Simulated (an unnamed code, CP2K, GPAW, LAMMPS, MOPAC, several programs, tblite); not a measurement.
# Many methods on one cell: CsBr (zincblende)

CsBr built on the zincblende prototype, relaxed with r2SCAN in the unnamed code, was computed with several methods. The symmetry is F-43m (No. 216, cubic); conventional cell a = 8.184 Å, 68.51 Å³ an atom. Around Cs lie 4 Br at 3.54 Å; around Br lie 4 Cs at 3.54 Å. Computed, not measured; no magnetism was allowed, and whether the structure is a known phase isn't checked.

```cif
data_structure
_symmetry_space_group_name_H-M 'P 1'
_symmetry_Int_Tables_number 1
_cell_length_a 5.7866
_cell_length_b 5.7866
_cell_length_c 5.7866
_cell_angle_alpha 60.000
_cell_angle_beta 60.000
_cell_angle_gamma 60.000
_cell_volume 137.01
loop_
_atom_site_label
_atom_site_type_symbol
_atom_site_fract_x
_atom_site_fract_y
_atom_site_fract_z
_atom_site_occupancy
Cs1 Cs 0.00000 0.00000 0.00000 1
Br1 Br 0.25000 0.25000 0.25000 1
```

Gaps and times are for a single point on this cell; volume and bulk modulus come from each method's own relaxation or energy curve at fixed shape. Times are rough, from shared hosts (Intel Xeon Platinum 8259CL CPU @ 2.50GHz), and each method has its own mesh and cell size. PM6 (MOPAC), PM7 (MOPAC), GFN2-xTB (tblite) treat a cluster of cells at its zone centre, which samples few k points: where these miss a band edge, the gap comes out too large for that reason alone. Gaps from k meshes are read at a limited set of points (mesh, symmetry points, PBE's band edges), so each method's own least gap may be somewhat smaller. Force fields have no electrons; where one was fitted to this phase, its volume and modulus reflect the fit. xTB and the PM methods were fitted mostly to molecules, and can miss a solid's gap by electronvolts. Minimal bases can be far off for gaps. GLLB-SC's gap includes the derivative discontinuity. d marks a direct gap, i an indirect one (no mark: not told apart), a dash a value that wasn't computed or didn't pass its checks.

```tsv
method	kind	gap (eV)	own volume (Å³/atom)	bulk modulus (GPa)	atoms computed	processor time
ffield.eim (LAMMPS)	force field	–	–	–	2	–
PM7 (MOPAC)	semi-empirical	10.23	64.30	24	8	–
PM6 (MOPAC)	semi-empirical	10.10	–	–	8	–
GFN2-xTB (tblite)	tight binding	5.09	–	–	8	–
light PBE (260 eV and a coarse mesh)	light plane-wave	3.97 i	–	–	2	1.2 s
PBE	semilocal	3.97 i	68.72	7	2	4.8 s
r2SCAN	semilocal	4.56 i	68.51	7	2	15 s
PBE/SZV (CP2K)	small basis	2.38 i	73.41	8	2	–
GLLB-SC (GPAW)	model potential	9.10	–	–	2	–
PBE/single zeta (GPAW)	small basis	3.87 i	–	–	2	–
PBE/DZVP (CP2K)	small basis	4.08 i	69.22	8	2	–
```

Against r2SCAN (4.56 eV) and with closed or daggered gaps left aside, the nearest gap at the points sampled is that of PBE/DZVP (CP2K) (-0.48 eV) and the farthest that of PM7 (MOPAC) (+5.67 eV). r2SCAN is only a yardstick of convenience: semilocal gaps usually lie below measured ones, which GLLB-SC and hybrids aim to mend.

Volumes against r2SCAN's: PM7 (MOPAC) -6.1 %, PBE +0.3 %, PBE/SZV (CP2K) +7.2 %, PBE/DZVP (CP2K) +1.0 %.

Runs without a result: GFN1-xTB (tblite) (single point), ffield.eim (LAMMPS) (relaxation).


Spin-orbit coupling is left out.
